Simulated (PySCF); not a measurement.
# Si₄H₈: electronic excitations at several levels of theory, part 2 of 2

PySCF 2.14.0. Atoms count from 0. The steps go on from the part before.

### Step 10. TDDFT and polarisability: LC-wPBE/def2-SVPD

Job settings and geometry (Å):

```
{"job": {"kind": "uv", "xc": "LC-wPBE", "basis": "def2-SVPD", "ip": true}, "charge": 0, "multiplicity": 1}
Si     0.273014    -1.584279     0.103506
Si    -1.656094    -0.218545     0.327308
Si    -0.326663     1.716911    -0.017520
Si     1.602409     0.351383    -0.243398
H      0.623764    -2.357445     1.335939
H      0.233270    -2.522812    -1.061665
H     -2.303082    -0.287818     1.675307
H     -2.698225    -0.445972    -0.722771
H     -0.678627     2.499778    -1.243487
H     -0.283738     2.646310     1.155238
H      2.255099     0.421497    -1.588072
H      2.640160     0.578371     0.811279
```

With the program's defaults for keys left out, this is: TDDFT LC-wPBE/def2-SVPD, vertical, gas phase, core orbitals frozen in the response.

Output:

```text
coarse grid: 11456 points
cycle   1  E = -1161.8145962782  dE = -2.185e-01  |g| = 2.146e-01  |ddm| = 3.962e+00
cycle   2  E = -1161.8386978477  dE = -2.410e-02  |g| = 7.390e-02  |ddm| = 4.560e-01
cycle   3  E = -1161.8413813511  dE = -2.684e-03  |g| = 2.937e-02  |ddm| = 2.505e-01
cycle   4  E = -1161.8418294301  dE = -4.481e-04  |g| = 3.529e-03  |ddm| = 8.056e-02
cycle   5  E = -1161.8418393403  dE = -9.910e-06  |g| = 8.496e-04  |ddm| = 1.876e-02
final grid: 90680 points
cycle   6  E = -1162.0341003922  dE = -1.959e-05  |g| = 1.671e-03  |ddm| = 5.340e-02
cycle   7  E = -1162.0341015457  dE = -1.153e-06  |g| = 5.833e-04  |ddm| = 4.941e-03
cycle   8  E = -1162.0341016870  dE = -1.413e-07  |g| = 1.967e-04  |ddm| = 1.557e-03
cycle   9  E = -1162.0341017098  dE = -2.283e-08  |g| = 4.783e-05  |ddm| = 8.396e-04
cycle  10  E = -1162.0341017118  dE = -1.990e-09  |g| = 7.390e-06  |ddm| = 2.532e-04
cycle  11  E = -1162.0341017119  dE = -5.275e-11  |g| = 1.035e-06  |ddm| = 5.468e-05
converged SCF energy = -1162.0341017119

Static polarisability (au): isotropic 117.491, principal 94.309 129.066 129.098

Singlet excitations
state   eV       nm        f      main configurations
  1   5.0754    244.3   0.00000   H->L 0.97
  2   5.5891    221.8   0.00000   H-1->L 0.96
  3   5.5940    221.6   0.00000   H-2->L 0.96
  4   6.2848    197.3   0.00000   H-1->L+2 0.39, H-2->L+1 0.39, H->L+3 0.08
  5   6.4548    192.1   0.00000   H-1->L+1 0.41, H-2->L+2 0.40
  6   6.8430    181.2   0.34756   H->L+1 0.86
  7   6.8453    181.1   0.34738   H->L+2 0.86
  8   6.8986    179.7   0.00001   H-1->L+2 0.42, H-2->L+1 0.42
  9   7.1022    174.6   0.00431   H-1->L+3 0.86
 10   7.1063    174.5   0.00453   H-2->L+3 0.86

Triplet excitations (Tamm-Dancoff, eV): 4.7118 4.8492 4.8533 5.6422
Vertical ionisation energy (delta-SCF) = 9.5660 eV
```

Wall time 95 s (1 thread of Arm Neoverse V2, shared host); peak memory 0.79 GiB.

Key values: HOMO -10.02 eV, LUMO 0.66 eV; lowest singlet 5.08 eV.

### Step 11. Ultraviolet spectrum: PBE0/6-31G*

Settings changed since step 10:

```diff
@@ -1,2 +1,2 @@
-{"job": {"kind": "uv", "xc": "LC-wPBE", "basis": "def2-SVPD", "ip": true}, "charge": 0, "multiplicity": 1}
+{"job": {"kind": "uv", "xc": "PBE0", "basis": "6-31G*"}, "charge": 0, "multiplicity": 1}
 Si     0.273014    -1.584279     0.103506
```

Level: TDDFT PBE0/6-31G*, vertical, gas phase, core orbitals frozen in the response.

Output:

```text
coarse grid: 11456 points
cycle   1  E = -1162.2615924683  dE = -1.597e-01  |g| = 8.542e-02  |ddm| = 2.965e+00
cycle   2  E = -1162.2644601992  dE = -2.868e-03  |g| = 1.500e-02  |ddm| = 1.672e-01
cycle   3  E = -1162.2644959244  dE = -3.573e-05  |g| = 1.371e-02  |ddm| = 4.715e-02
cycle   4  E = -1162.2645735761  dE = -7.765e-05  |g| = 9.524e-04  |ddm| = 2.191e-02
cycle   5  E = -1162.2645739802  dE = -4.041e-07  |g| = 9.659e-05  |ddm| = 1.635e-03
final grid: 90680 points
cycle   6  E = -1162.2011506988  dE = -4.193e-06  |g| = 3.251e-04  |ddm| = 1.238e-02
cycle   7  E = -1162.2011507438  dE = -4.497e-08  |g| = 9.860e-05  |ddm| = 1.153e-03
cycle   8  E = -1162.2011507466  dE = -2.861e-09  |g| = 6.622e-05  |ddm| = 2.877e-04
cycle   9  E = -1162.2011507485  dE = -1.873e-09  |g| = 8.905e-06  |ddm| = 1.200e-04
cycle  10  E = -1162.2011507486  dE = -3.456e-11  |g| = 1.784e-06  |ddm| = 2.019e-05
converged SCF energy = -1162.2011507486

Static polarisability (au): isotropic 104.744, principal 78.055 118.066 118.112

Singlet excitations
state   eV       nm        f      main configurations
  1   5.1521    240.6   0.00000   H->L 1.00
  2   5.6009    221.4   0.00000   H-1->L 0.99
  3   5.6053    221.2   0.00000   H-2->L 0.99
  4   5.8840    210.7   0.00000   H-1->L+2 0.49, H-2->L+1 0.48
  5   5.9277    209.2   0.00000   H-1->L+1 0.46, H-2->L+2 0.45
  6   6.2997    196.8   0.25379   H->L+1 0.82
  7   6.3008    196.8   0.03636   H-2->L+1 0.40, H-1->L+2 0.40, H->L+1 0.12
  8   6.3025    196.7   0.28890   H->L+2 0.93
  9   6.3847    194.2   0.00000   H-2->L+2 0.49, H-1->L+1 0.47
 10   7.4420    166.6   0.00719   H-1->L+3 0.89

Triplet excitations (Tamm-Dancoff, eV): 4.8799 4.9456 4.9494 5.2866
```

Wall time 5.6 s (1 thread of Arm Neoverse V2, shared host); peak memory 0.51 GiB.

Key values: HOMO -7.53 eV, LUMO -1.00 eV; lowest singlet 5.15 eV.

### Step 12. Excited states and response: PBE0/def2-SVP

Settings changed since step 11:

```diff
@@ -1,2 +1,2 @@
-{"job": {"kind": "uv", "xc": "PBE0", "basis": "6-31G*"}, "charge": 0, "multiplicity": 1}
+{"job": {"kind": "uv", "xc": "PBE0", "basis": "def2-SVP"}, "charge": 0, "multiplicity": 1}
 Si     0.273014    -1.584279     0.103506
```

Method: TDDFT PBE0/def2-SVP, vertical, gas phase, core orbitals frozen in the response.

Output:

```text
coarse grid: 11456 points
cycle   1  E = -1161.7616293605  dE = -1.812e-01  |g| = 1.095e-01  |ddm| = 3.136e+00
cycle   2  E = -1161.7647679278  dE = -3.139e-03  |g| = 4.469e-02  |ddm| = 1.887e-01
cycle   3  E = -1161.7652879900  dE = -5.201e-04  |g| = 2.637e-02  |ddm| = 1.027e-01
cycle   4  E = -1161.7655748899  dE = -2.869e-04  |g| = 1.355e-03  |ddm| = 3.645e-02
cycle   5  E = -1161.7655756553  dE = -7.653e-07  |g| = 2.348e-04  |ddm| = 2.683e-03
final grid: 90680 points
cycle   6  E = -1161.9076564598  dE = -5.089e-06  |g| = 5.777e-04  |ddm| = 2.002e-02
cycle   7  E = -1161.9076564991  dE = -3.932e-08  |g| = 4.914e-04  |ddm| = 2.116e-03
cycle   8  E = -1161.9076565964  dE = -9.733e-08  |g| = 7.825e-05  |ddm| = 8.115e-04
cycle   9  E = -1161.9076565991  dE = -2.672e-09  |g| = 1.237e-05  |ddm| = 1.417e-04
cycle  10  E = -1161.9076565991  dE = -5.957e-11  |g| = 1.592e-06  |ddm| = 3.009e-05
converged SCF energy = -1161.9076565991

Static polarisability (au): isotropic 110.521, principal 88.194 121.667 121.703

Singlet excitations
state   eV       nm        f      main configurations
  1   4.8850    253.8   0.00000   H->L 1.00
  2   5.2914    234.3   0.00000   H-1->L 0.99
  3   5.2958    234.1   0.00000   H-2->L 0.99
  4   6.0763    204.0   0.00000   H-1->L+2 0.49, H-2->L+1 0.48
  5   6.1243    202.4   0.00000   H-1->L+1 0.46, H-2->L+2 0.45
  6   6.5201    190.2   0.18671   H->L+1 0.88
  7   6.5228    190.1   0.18574   H->L+2 0.88
  8   6.5312    189.8   0.00025   H-1->L+2 0.45, H-2->L+1 0.45
  9   6.6228    187.2   0.00000   H-2->L+2 0.44, H-1->L+1 0.43, H-3->L 0.11
 10   7.1031    174.5   0.06209   H-1->L+3 0.83

Triplet excitations (Tamm-Dancoff, eV): 4.5891 4.6259 4.6297 5.4580
```

Wall time 7.9 s (1 thread of Arm Neoverse V2, shared host); peak memory 0.57 GiB.

Key values: HOMO -7.64 eV, LUMO -1.36 eV; lowest singlet 4.88 eV.

### Step 13. Run by run: electronic excitations

Excitations and ground-state properties, with basis size and wall time:

```csv
run,lowest singlet (eV),brightest (eV),f,gap (eV),α (Å³),μ (D),functions,time
LDA/def2-SVPD,4.48,5.82,0.091,4.43,19.07,0.01,160,58 s
PBE/def2-SVPD,4.48,5.63,0.070,4.43,18.62,0.01,160,93 s
B3LYP/def2-SVPD,4.71,6.02,0.144,5.84,18.13,0.01,160,81 s
PBE0/def2-SVPD,4.74,6.13,0.149,6.15,18.05,0.01,160,73 s
BHandHLYP/def2-SVPD,4.97,6.53,0.276,7.92,17.52,0.01,160,73 s
CAM-B3LYP/def2-SVPD,4.90,6.43,0.241,8.44,17.81,0.01,160,79 s
wB97X-D/def2-SVPD,4.90,6.45,0.242,9.60,17.79,0.01,160,62 s
LC-wPBE/def2-SVPD,5.08,6.84,0.348,10.68,17.41,0.01,160,95 s
PBE0/6-31G*,5.15,6.30,0.289,6.53,15.52,0.01,88,5.6 s
PBE0/def2-SVP,4.88,6.52,0.187,6.28,16.38,0.01,112,7.9 s
```

### Step 14. What came out

This closing draws on all 2 parts.

| quantity | value |
| --- | --- |
| point group | D4h |
| rotational constants (main isotopes) | 2.58, 2.58, 1.37 GHz |
| lowest singlet (LDA/def2-SVPD) | 4.48 eV (276 nm), f = 0.000 |
| brightest single state of those computed | state 10, 5.82 eV, f = 0.091 |
| lowest triplet | 4.27 eV |
| vertical ionisation energy (ΔSCF) | 9.36 eV |
| vertical electron affinity (ΔSCF) | 0.06 eV |
| range of the lowest singlet | 4.48 to 5.15 eV |

What this shows: Single values in the summary come from the first run of each kind that ended normally (LDA/def2-SVPD), which need not be the best level. Relaxing lowered the energy by 0.218 eV in 4 steps; the close pair that moved most is Si3–H10, from 1.438 to 1.496 Å. The first singlet state (HOMO→LUMO 1.00) lies at 4.48 eV and is dark; of the 10 states computed, the strongest absorption comes from states 8 to 9 together at 5.56 eV (the last state computed is bright too, and its partners may lie past the list). The lowest triplet lies 0.21 eV below the lowest singlet (triplets in Tamm-Dancoff, singlets in full TDDFT). ΔSCF puts the ionisation energy at 9.36 eV, 2.65 eV above −ε(HOMO). The lowest singlet runs from 4.48 eV (PBE/def2-SVPD) to 5.15 eV (PBE0/6-31G*), while the orbital gap spans 4.43 to 10.68 eV. The lowest state need not be the same one in every run.
